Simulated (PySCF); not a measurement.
# How the numerical set-up moves the result for SnC (triplet)

Aim: see how much the energy and properties of SnC (triplet) depend on the numerical set-up.

Program: PySCF 2.14.0. Level of theory: each script names its method and basis. These are calculated values, not measurements.

9 further runs of the same task are left out: 9 that didn't finish.

## (1) The starting structure

SnC (triplet): 2 atoms, charge 0, spin multiplicity 3.

Bond lengths: Sn1–C2 1.957 Å.

## (2) The run that the others are compared with

Contents of input.py:

```python
from pyscf import gto, scf, mp

mol = gto.M(
    atom='Sn 0 0 0; C 0 0 1.957',
    basis='def2-svpd',
    ecp={'Sn': 'def2-svpd'},
    charge=0,
    spin=2,
    verbose=4,
)
mf = scf.UHF(mol)
mf.kernel()
mp.MP2(mf, frozen=5).kernel()
mf.dip_moment()
print('orbital energies (hartree):', [e[max(0, n-3):n+3].round(4) for e, n in zip(mf.mo_energy, mol.nelec)])
```

Command:

```sh
OMP_NUM_THREADS=1 python input.py
```

Its log is not repeated here.

It gives: E(SCF) = -251.002683 Eh, E(MP2) − E(SCF) = -0.17918 Eh, ⟨S²⟩ = 2.139, μ = 2.48 D (of the SCF density).

The bond length is a typed value, not an optimised one. The triplet is typed in the script; nothing here shows that it is the ground state.

## (3) Ano-rcc-vdzp (core potential off, X2C on)

Edit 1 changes basis set: def2-svpd → ano-rcc-vdzp; core potential: on → off; spin-free X2C: off → on; frozen orbitals: 5 → 19. The core potential changes with it: totals don't compare.

Contents of input.py:

```python
from pyscf import gto, scf, mp

mol = gto.M(
    atom='Sn 0 0 0; C 0 0 1.957',
    basis='ano-rcc-vdzp',
    charge=0,
    spin=2,
    verbose=4,
)
mf = scf.UHF(mol)
mf = mf.sfx2c1e()
mf.kernel()
mp.MP2(mf, frozen=19).kernel()
mf.dip_moment()
print('orbital energies (hartree):', [e[max(0, n-3):n+3].round(4) for e, n in zip(mf.mo_energy, mol.nelec)])
```

Command:

```sh
OMP_NUM_THREADS=1 python input.py
```

Standard output:

```text
PySCF version 2.14.0

[INPUT] verbose = 4
[INPUT] num. atoms = 2
[INPUT] num. electrons = 56
[INPUT] charge = 0
[INPUT] spin (= nelec alpha-beta = 2S) = 2
[INPUT] symmetry False subgroup None
[INPUT] Mole.unit = angstrom
[INPUT] Symbol           X                Y                Z      unit          X                Y                Z       unit  Magmom
[INPUT]  1 Sn     0.000000000000   0.000000000000   0.000000000000 AA    0.000000000000   0.000000000000   0.000000000000 Bohr   0.0
[INPUT]  2 C      0.000000000000   0.000000000000   1.957000000000 AA    0.000000000000   0.000000000000   3.698194025774 Bohr   0.0

nuclear repulsion = 81.1206761757793
number of shells = 7
number of NR pGTOs = 240
number of NR cGTOs = 57
basis = ano-rcc-vdzp
ecp = {}

******** <class 'pyscf.x2c.sfx2c1e.sfX2C1eUHF'> ********
method = sfX2C1eUHF
initial guess = minao
damping factor = 0
level_shift factor = 0
DIIS = <class 'pyscf.scf.diis.CDIIS'>
diis_start_cycle = 1
diis_space = 8
diis_damp = 0
SCF conv_tol = 1e-09
SCF conv_tol_grad = None
SCF max_cycles = 50
direct_scf = True
direct_scf_tol = 1e-13
number electrons alpha = 29  beta = 27

******** <class 'pyscf.x2c.sfx2c1e.SpinFreeX2CHelper'> ********
approx = 1e
xuncontract = 1
Set gradient conv threshold to 3.16228e-05
init E= -6211.32148168132
[... the frontier-level lines of each cycle are left out ...]

cycle= 1 E= -6211.40250281454  delta_E= -0.081  |g|= 0.145  |ddm|= 1.55
cycle= 2 E= -6211.42412716341  delta_E= -0.0216  |g|= 0.102  |ddm|= 0.341
cycle= 3 E= -6211.43298303927  delta_E= -0.00886  |g|= 0.0548  |ddm|= 0.164
cycle= 4 E= -6211.43834300192  delta_E= -0.00536  |g|= 0.0333  |ddm|= 0.124
cycle= 5 E= -6211.44313756401  delta_E= -0.00479  |g|= 0.0301  |ddm|= 0.13
cycle= 6 E= -6211.44765106892  delta_E= -0.00451  |g|= 0.0308  |ddm|= 0.12
cycle= 7 E= -6211.44592275284  delta_E= 0.00173  |g|= 0.0298  |ddm|= 0.0462
cycle= 8 E= -6211.43997377548  delta_E= 0.00595  |g|= 0.0203  |ddm|= 0.269
cycle= 9 E= -6211.44054723215  delta_E= -0.000573  |g|= 0.0125  |ddm|= 0.171
cycle= 10 E= -6211.44086271556  delta_E= -0.000315  |g|= 0.0087  |ddm|= 0.101
cycle= 11 E= -6211.44140626892  delta_E= -0.000544  |g|= 0.00599  |ddm|= 0.0896
cycle= 12 E= -6211.44169711055  delta_E= -0.000291  |g|= 0.00371  |ddm|= 0.069
cycle= 13 E= -6211.44171744539  delta_E= -2.03e-05  |g|= 0.00167  |ddm|= 0.0285
cycle= 14 E= -6211.4417183292  delta_E= -8.84e-07  |g|= 0.000597  |ddm|= 0.0161
cycle= 15 E= -6211.44171876974  delta_E= -4.41e-07  |g|= 0.000208  |ddm|= 0.00395
cycle= 16 E= -6211.4417187286  delta_E= 4.11e-08  |g|= 9.99e-05  |ddm|= 0.00181
cycle= 17 E= -6211.44171875839  delta_E= -2.98e-08  |g|= 3.85e-05  |ddm|= 0.000789
cycle= 18 E= -6211.4417187476  delta_E= 1.08e-08  |g|= 2.24e-05  |ddm|= 0.000557
cycle= 19 E= -6211.44171874896  delta_E= -1.36e-09  |g|= 1.44e-05  |ddm|= 0.00011
cycle= 20 E= -6211.44171874675  delta_E= 2.21e-09  |g|= 6.71e-06  |ddm|= 0.000204
cycle= 21 E= -6211.44171874633  delta_E= 4.2e-10  |g|= 2.75e-06  |ddm|= 0.000106
Extra cycle  E= -6211.44171874637  delta_E= -4.09e-11  |g|= 2.41e-06  |ddm|= 1.03e-05
converged SCF energy = -6211.44171874637  <S^2> = 2.1041343  2S+1 = 3.0686377

******** <class 'pyscf.mp.ump2.UMP2'> ********
nocc = (np.int64(10), np.int64(8)), nmo = (38, 38)
frozen orbitals 19
E(UMP2) = -6211.92922846947  E_corr = -0.487509723095793
E(SCS-UMP2) = -6211.87396033371  E_corr = -0.432241587334639
E_corr(same-spin) = -0.176273169669591
E_corr(oppo-spin) = -0.311236553426202
Dipole moment(X, Y, Z, Debye): -0.00000,  0.00000, -2.29689
orbital energies (hartree): [array([-0.3966, -0.377 , -0.2821,  0.014 ,  0.0661,  0.1451]), array([-0.7151, -0.4177, -0.2994, -0.0149,  0.0506,  0.0615])]
```

It took 6.1 s on 1 thread of Arm Neoverse V2, shared host; peak memory 0.15 GiB.

Result: E(SCF) = -6211.441719 Eh, E(MP2) − E(SCF) = -0.48751 Eh, ⟨S²⟩ = 2.104, μ = 2.30 D (of the SCF density).

## (4) Cartesian functions on

Edit 2 changes Cartesian functions: off → on.

Edit input.py of step 2 so:

```diff
@@ -8,2 +8,3 @@
     spin=2,
+    cart=True,
     verbose=4,
```

Command:

```sh
OMP_NUM_THREADS=1 python input.py
```

Standard output:

```text
[... 4 set-up lines left out, the same as in an earlier log ...]
[INPUT] num. electrons = 28
[... 4 set-up lines left out, the same as in an earlier log ...]
[INPUT] Cartesian GTO integrals (6d 10f)
[... 4 set-up lines left out, the same as in an earlier log ...]
nuclear repulsion = 35.6930975173429
number of shells = 20
number of NR pGTOs = 106
[... 1 set-up line left out, the same as in an earlier log ...]
basis = def2-svpd
ecp = {'Sn': 'def2-svpd'}
[... 1 set-up line left out, the same as in an earlier log ...]
******** <class 'pyscf.scf.uhf.UHF'> ********
method = UHF
[... 12 set-up lines left out, the same as in an earlier log ...]
number electrons alpha = 15  beta = 13
[... 1 set-up line left out, the same as in an earlier log ...]
init E= -226.513567044812
[... the frontier-level lines of each cycle are left out ...]

cycle= 1 E= -249.761422754326  delta_E= -23.2  |g|= 1.51  |ddm|= 6.39

cycle= 2 E= -249.607255491895  delta_E= 0.154  |g|= 1.48  |ddm|= 3.47
cycle= 3 E= -250.900138302492  delta_E= -1.29  |g|= 0.315  |ddm|= 1.81
cycle= 4 E= -250.979920526408  delta_E= -0.0798  |g|= 0.138  |ddm|= 0.58
cycle= 5 E= -250.998940163773  delta_E= -0.019  |g|= 0.0446  |ddm|= 0.177
cycle= 6 E= -251.006970948345  delta_E= -0.00803  |g|= 0.03  |ddm|= 0.167
cycle= 7 E= -251.012140337275  delta_E= -0.00517  |g|= 0.0298  |ddm|= 0.109
cycle= 8 E= -251.012683183318  delta_E= -0.000543  |g|= 0.03  |ddm|= 0.0103
cycle= 9 E= -251.006611799418  delta_E= 0.00607  |g|= 0.0222  |ddm|= 0.159
cycle= 10 E= -251.005830093472  delta_E= 0.000782  |g|= 0.0128  |ddm|= 0.151
cycle= 11 E= -251.005903794265  delta_E= -7.37e-05  |g|= 0.00973  |ddm|= 0.0865
cycle= 12 E= -251.006290205625  delta_E= -0.000386  |g|= 0.00781  |ddm|= 0.0537
cycle= 13 E= -251.007124344718  delta_E= -0.000834  |g|= 0.00408  |ddm|= 0.116
cycle= 14 E= -251.00702727768  delta_E= 9.71e-05  |g|= 0.00239  |ddm|= 0.0378
cycle= 15 E= -251.007008153832  delta_E= 1.91e-05  |g|= 0.00107  |ddm|= 0.0273
cycle= 16 E= -251.007011022258  delta_E= -2.87e-06  |g|= 0.000324  |ddm|= 0.00738
cycle= 17 E= -251.007010555098  delta_E= 4.67e-07  |g|= 0.000145  |ddm|= 0.0025
cycle= 18 E= -251.007010485464  delta_E= 6.96e-08  |g|= 8.67e-05  |ddm|= 0.00108
cycle= 19 E= -251.00701045879  delta_E= 2.67e-08  |g|= 3.58e-05  |ddm|= 0.000557
cycle= 20 E= -251.007010445209  delta_E= 1.36e-08  |g|= 1.33e-05  |ddm|= 0.000533
cycle= 21 E= -251.007010445402  delta_E= -1.93e-10  |g|= 6.18e-06  |ddm|= 6.57e-05
Extra cycle  E= -251.007010445505  delta_E= -1.03e-10  |g|= 4.93e-06  |ddm|= 1.27e-05
converged SCF energy = -251.007010445505  <S^2> = 2.1348581  2S+1 = 3.0885971

******** <class 'pyscf.mp.ump2.UMP2'> ********
nocc = (np.int64(10), np.int64(8)), nmo = (52, 52)
frozen orbitals 5
E(UMP2) = -251.190438863496  E_corr = -0.183428417990306
E(SCS-UMP2) = -251.183816114103  E_corr = -0.176805668597581
E_corr(same-spin) = -0.0499712688355227
E_corr(oppo-spin) = -0.133457149154784
Dipole moment(X, Y, Z, Debye):  0.00000,  0.00000, -2.49521
orbital energies (hartree): [array([-0.3953, -0.3761, -0.283 ,  0.0124,  0.0438,  0.0498]), array([-0.7091, -0.4139, -0.3048, -0.0118,  0.0221,  0.0534])]
```

It took 1.1 s on 1 thread of Arm Neoverse V2, shared host.

Result: E(SCF) = -251.007010 Eh (-0.1177 eV from the base), E(MP2) − E(SCF) = -0.18343 Eh, ⟨S²⟩ = 2.135, μ = 2.50 D (of the SCF density).

## (5) Sto-3g (core potential off)

Edit 3 changes basis set: def2-svpd → sto-3g; core potential: on → off; frozen orbitals: 5 → 19. The core potential changes with it: totals don't compare.

Edit input.py of step 2 so:

```diff
@@ -4,4 +4,3 @@
     atom='Sn 0 0 0; C 0 0 1.957',
-    basis='def2-svpd',
-    ecp={'Sn': 'def2-svpd'},
+    basis='sto-3g',
     charge=0,
@@ -12,3 +11,3 @@
 mf.kernel()
-mp.MP2(mf, frozen=5).kernel()
+mp.MP2(mf, frozen=19).kernel()
 mf.dip_moment()
```

Command:

```sh
OMP_NUM_THREADS=1 python input.py
```

Standard output:

```text
[... 14 set-up lines left out, the same as in an earlier log ...]
number of shells = 14
number of NR pGTOs = 96
number of NR cGTOs = 32
basis = sto-3g
[... 18 set-up lines left out, the same as in an earlier log ...]
init E= -5983.40943354014
[... the frontier-level lines of each cycle are left out ...]

cycle= 1 E= -6000.21987974898  delta_E= -16.8  |g|= 0.472  |ddm|=  1.8
cycle= 2 E= -6000.11046525817  delta_E= 0.109  |g|= 0.568  |ddm|= 1.67
cycle= 3 E= -6000.43729249977  delta_E= -0.327  |g|= 0.0529  |ddm|=    1
cycle= 4 E= -6000.44791198992  delta_E= -0.0106  |g|= 0.0396  |ddm|= 0.219
cycle= 5 E= -6000.45432987788  delta_E= -0.00642  |g|= 0.0415  |ddm|= 0.135
cycle= 6 E= -6000.45102169114  delta_E= 0.00331  |g|= 0.0385  |ddm|= 0.0719
cycle= 7 E= -6000.44630715618  delta_E= 0.00471  |g|= 0.0269  |ddm|= 0.262
cycle= 8 E= -6000.45130895163  delta_E= -0.005  |g|= 0.0174  |ddm|= 0.305
cycle= 9 E= -6000.45227291341  delta_E= -0.000964  |g|= 0.0172  |ddm|= 0.0957
cycle= 10 E= -6000.45439309807  delta_E= -0.00212  |g|= 0.0146  |ddm|= 0.11
cycle= 11 E= -6000.45654253332  delta_E= -0.00215  |g|= 0.0161  |ddm|= 0.331
cycle= 12 E= -6000.45540996952  delta_E= 0.00113  |g|= 0.0152  |ddm|= 0.265
cycle= 13 E= -6000.45678327285  delta_E= -0.00137  |g|= 0.00659  |ddm|= 0.13
cycle= 14 E= -6000.45698148383  delta_E= -0.000198  |g|= 0.00115  |ddm|= 0.0589
cycle= 15 E= -6000.45697901768  delta_E= 2.47e-06  |g|= 0.00112  |ddm|= 0.00421
cycle= 16 E= -6000.45698328121  delta_E= -4.26e-06  |g|= 0.000403  |ddm|= 0.0139
cycle= 17 E= -6000.45698400863  delta_E= -7.27e-07  |g|= 0.000102  |ddm|= 0.0049
cycle= 18 E= -6000.45698405152  delta_E= -4.29e-08  |g|= 1.87e-05  |ddm|= 0.0011
cycle= 19 E= -6000.4569840509  delta_E= 6.14e-10  |g|= 2.04e-05  |ddm|= 0.000372
Extra cycle  E= -6000.45698405177  delta_E= -8.68e-10  |g|= 1.61e-05  |ddm|= 7.35e-05
converged SCF energy = -6000.45698405177  <S^2> = 2.0858613  2S+1 = 3.0567049

******** <class 'pyscf.mp.ump2.UMP2'> ********
nocc = (np.int64(10), np.int64(8)), nmo = (13, 13)
frozen orbitals 19
E(UMP2) = -6000.54165382689  E_corr = -0.0846697751200481
E(SCS-UMP2) = -6000.54268030848  E_corr = -0.0856962567112089
E_corr(same-spin) = -0.0183547770379025
E_corr(oppo-spin) = -0.0663149980821456
Dipole moment(X, Y, Z, Debye):  0.00000,  0.00000, -0.36350
orbital energies (hartree): [array([-0.2842, -0.224 , -0.1468,  0.1986,  0.2705,  0.5226]), array([-0.568 , -0.2296, -0.146 ,  0.1649,  0.2464,  0.264 ])]
```

Wall time 0.72 s (1 thread of Arm Neoverse V2, shared host).

This run: E(SCF) = -6000.456984 Eh, E(MP2) − E(SCF) = -0.08467 Eh, ⟨S²⟩ = 2.086, μ = 0.36 D (of the SCF density).

No relativity is included for the heavy element.

## (6) All runs together

| run | E(SCF) (hartree) | from base (eV) | cycles | gap, α spin (eV) | SCF dipole (D) | functions | after the SCF |
| --- | --- | --- | --- | --- | --- | --- | --- |
| base | -251.002683 | 0 | 21 | 8.04 | 2.48 | 52 | MP2 correlation -4.876 eV, core frozen |
| ano-rcc-vdzp (core potential off, X2C on) | -6211.441719 | not comparable | 21 | 8.06 | 2.30 | 57 | MP2 correlation -13.266 eV, core frozen |
| Cartesian functions on | -251.007010 | -0.1177 | 21 | 8.04 | 2.50 | 57 | MP2 correlation -4.991 eV, core frozen |
| sto-3g (core potential off) | -6000.456984 | not comparable | 19 | 9.40 | 0.36 | 32 | MP2 correlation -2.304 eV, core frozen |

Wall time on 1 thread of Arm Neoverse V2, shared host, start-up included: base 1 s; ano-rcc-vdzp (core potential off, X2C on) 6.1 s; Cartesian functions on 1.1 s; sto-3g (core potential off) 0.72 s.

The dearest run is “ano-rcc-vdzp (core potential off, X2C on)”, at 6.1 s against 1 s.
